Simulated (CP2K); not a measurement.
**C3H7BOS (SMILES BSC(=C)OC): PM3**

Aim: the vertical singlet–triplet gap of C3H7BOS at PM3, from 2 runs. 

The calculation is run with CP2K 2026.2.

4 further runs of the same task are left out: 2 that didn't finish, 2 set aside as unsound or not needed.

## Step 1: The structure to begin with

C3H7BOS: 13 atoms, total charge 0, spin state singlet. SMILES: `BSC(=C)OC`. The shape comes from a force field and isn't a relaxed structure. This is one conformer, not always the lowest.

Bond lengths: B1–S2 1.920 Å, S2–C3 1.791 Å, C3–C4 1.293 Å, C3–O5 1.434 Å, O5–C6 1.430 Å, B1–H7 1.133 Å, B1–H8 1.185 Å, C4–H9 1.006 Å, C4–H10 1.147 Å, C6–H11 1.098 Å, C6–H12 1.113 Å, C6–H13 1.111 Å. Some angles: B1–S2–C3 92.7°, S2–C3–C4 124.8°, S2–C3–O5 120.9°, C4–C3–O5 114.3°, C3–O5–C6 122.8°, S2–B1–H7 120.7°, S2–B1–H8 115.3°, C3–C4–H9 126.2°, C3–C4–H10 114.2°, O5–C6–H11 110.3°.

## Step 2: A single-point energy at PM3

File molecule.xyz:

```xyz
13

B     -1.453100    -1.609600     0.268100
S     -1.443600     0.232300     0.811400
C     -0.259700     0.687900    -0.453600
C     -0.569500     1.121800    -1.631900
O      1.150100     0.608300    -0.205100
C      1.692500     0.224700     1.060800
H     -0.737400    -2.353400     0.735100
H     -2.231600    -1.881700    -0.582400
H      0.075600     1.408500    -2.348700
H     -1.698300     1.182700    -1.827900
H      2.789500     0.258600     1.030300
H      1.361800     0.894400     1.886200
H      1.344000    -0.809200     1.272500
```

File gas.inp:

```
&FORCE_EVAL
    METHOD QUICKSTEP
    &DFT
        CHARGE 0
        MULTIPLICITY 1
        &QS
            METHOD PM3
            EPS_DEFAULT 1.0E-10
            &SE
                &COULOMB
                    CUTOFF [angstrom] 50
                    RC_RANGE [angstrom] 0
                &END COULOMB
                &EXCHANGE
                    CUTOFF [angstrom] 50
                    RC_RANGE [angstrom] 0
                &END EXCHANGE
            &END SE
        &END QS
        &POISSON
            PERIODIC NONE
            POISSON_SOLVER ANALYTIC
        &END POISSON
        &SCF
            SCF_GUESS ATOMIC
            EPS_SCF 1.0E-07
            MAX_SCF 150
            ADDED_MOS 8
            &DIAGONALIZATION
                ALGORITHM STANDARD
            &END DIAGONALIZATION
            &MIXING
                METHOD DIRECT_P_MIXING
                ALPHA 0.4
            &END MIXING
        &END SCF
        &PRINT
            &MOMENTS
                PERIODIC F
                REFERENCE COM
                MAX_MOMENT 1
            &END MOMENTS
            &MO ON
                ENERGIES T
                OCCUPATION_NUMBERS T
                NDIGITS 6
                &EACH
                    QS_SCF 0
                &END EACH
                ADD_LAST NUMERIC
            &END MO
            &HIRSHFELD OFF
            &END HIRSHFELD
        &END PRINT
    &END DFT
    &SUBSYS
        &CELL
            ABC [angstrom] 17 15.8 16.2
            PERIODIC NONE
        &END CELL
        &TOPOLOGY
            COORD_FILE_NAME molecule.xyz
            COORD_FILE_FORMAT XYZ
            &CENTER_COORDINATES
            &END CENTER_COORDINATES
        &END TOPOLOGY
    &END SUBSYS
&END FORCE_EVAL
&GLOBAL
    PROJECT_NAME gas
    RUN_TYPE ENERGY
    PRINT_LEVEL MEDIUM
&END GLOBAL
```

On the command line:

```
$ OMP_NUM_THREADS=1 cp2k.psmp gas.inp > gas.out
```

Output, shortened:

```text
CP2K| version string:                                       CP2K version 2026.2
[...]
 GLOBAL| Method name                                                        CP2K
[...]
 GLOBAL| Run type                                                         ENERGY
[...]
                             - Atoms:                                         13
[...]
                             - Spherical basis functions:                     31
[...]
 Number of electrons:                                                         34
[...]
     1 P_Mix/Diag. 0.40E+00    0.0     0.78543783       -28.4136195346 -2.84E+01
[...]
    26 DIIS/Diag.  0.63E-07    0.0     0.00000009       -36.7043077130 -6.39E-14
  *** SCF run converged in    26 steps ***
  Core-core repulsion energy [eV]:                           2713.57400349536601
  Core Hamiltonian energy [eV]:                             -1531.16698662391195
  Two-electron integral energy [eV]:                        -4362.36404647950258
  Electronic energy [eV]:                                   -3712.34900986366301
  Total energy [eV]:                                         -998.77500636829723
  Atomic reference energy [eV]:                               999.50235247170815
  Heat of formation [kcal/mol]:                                16.77300093697522
[...]
 SE_DIPOLE| Moment [Debye]         -0.08709701       2.28133760       0.26984150
 SE_DIPOLE| Derivative [a.u.]       0.00000000       0.00000000       0.00000000
 ENERGY| Total FORCE_EVAL ( QS ) energy [hartree]            -36.704307713025514
[...]
```

Wall time 0.32 s (1 thread of Arm Neoverse V1, shared host).

## Step 3: The triplet at the same level

molecule.xyz is that of step 2.

File molecule.inp:

```
&GLOBAL
  PROJECT_NAME molecule
  RUN_TYPE ENERGY
  PRINT_LEVEL MEDIUM
&END GLOBAL

&FORCE_EVAL
  METHOD Quickstep
  &DFT
    CHARGE 0
    MULTIPLICITY 3
    UKS T
    # Quickstep
    &QS
      METHOD PM3
      EPS_DEFAULT 1.0E-10
      &SE
        &COULOMB
          CUTOFF [angstrom] 50
          RC_RANGE [angstrom] 0
        &END COULOMB
        &EXCHANGE
          CUTOFF [angstrom] 50
          RC_RANGE [angstrom] 0
        &END EXCHANGE
      &END SE
    &END QS
    &POISSON
      PERIODIC NONE
      POISSON_SOLVER ANALYTIC
    &END POISSON
    &SCF
      SCF_GUESS ATOMIC
      EPS_SCF 1.0E-07
      MAX_SCF 80
      ADDED_MOS 4
      &DIAGONALIZATION
        ALGORITHM STANDARD
      &END DIAGONALIZATION
      &MIXING
        METHOD DIRECT_P_MIXING
        ALPHA 0.4
      &END MIXING
    &END SCF
    # extra output
    &PRINT
      &MOMENTS
        PERIODIC F
        REFERENCE COM
        MAX_MOMENT 1
      &END MOMENTS
      &MO ON
        ENERGIES T
        OCCUPATION_NUMBERS T
        NDIGITS 6
        &EACH
          QS_SCF 0
        &END EACH
        ADD_LAST NUMERIC
      &END MO
      &HIRSHFELD OFF
      &END HIRSHFELD
    &END PRINT
  &END DFT
  &SUBSYS
    # vacuum box
    &CELL
      ABC [angstrom] 17 15.8 16.2
      PERIODIC NONE
    &END CELL
    &TOPOLOGY
      COORD_FILE_NAME molecule.xyz
      COORD_FILE_FORMAT XYZ
      &CENTER_COORDINATES
      &END CENTER_COORDINATES
    &END TOPOLOGY
  &END SUBSYS
&END FORCE_EVAL
```

On the command line:

```
$ OMP_NUM_THREADS=1 cp2k.psmp molecule.inp > molecule.out
```

Output, shortened:

```text
CP2K| version string:                                       CP2K version 2026.2
[...]
 GLOBAL| Method name                                                        CP2K
[...]
 GLOBAL| Run type                                                         ENERGY
[...]
                             - Atoms:                                         13
[...]
                             - Spherical basis functions:                     31
[...]
 Number of electrons:                                                         18
[...]
     1 P_Mix/Diag. 0.40E+00    0.0     0.42002367       -28.4136195346 -2.84E+01
[...]
    45 DIIS/Diag.  0.67E-07    0.0     0.00000010       -36.6383441655 -1.85E-13
  *** SCF run converged in    45 steps ***
  Core-core repulsion energy [eV]:                           2713.57400349536601
  Core Hamiltonian energy [eV]:                             -1522.38669357983576
  Two-electron integral energy [eV]:                        -4376.33471374403598
  Electronic energy [eV]:                                   -3710.55405045185398
  Total energy [eV]:                                         -996.98004695648808
  Atomic reference energy [eV]:                               999.50235247170815
  Heat of formation [kcal/mol]:                                58.16575158885691
[...]
 SE_DIPOLE| Moment [Debye]          1.73604216       2.71504527      -1.72111137
 SE_DIPOLE| Derivative [a.u.]       0.00000000       0.00000000       0.00000000
 ENERGY| Total FORCE_EVAL ( QS ) energy [hartree]            -36.638344165516457
[...]
```

It took 0.4 s on 1 thread of Arm Neoverse V1, shared host.

## Step 4: Summary of results

At PM3:

```
                                        quantity          value
                           singlet: total energy   -36.70431 Eh
                          singlet: dipole moment         2.30 D
                            singlet: HOMO energy       -9.28 eV
                            singlet: LUMO energy       -0.53 eV
                          singlet: HOMO–LUMO gap        8.76 eV
                      singlet: heat of formation  16.8 kcal/mol
                           triplet: total energy   -36.63834 Eh
                          triplet: dipole moment         3.65 D
     triplet: HOMO energy (highest over α and β)       -7.68 eV
      triplet: LUMO energy (lowest over α and β)       -2.12 eV
                      triplet: heat of formation  58.2 kcal/mol
vertical energy of the triplet above the singlet       1.795 eV
```

At this shape the triplet lies 1.79 eV (173 kJ/mol) above the singlet.
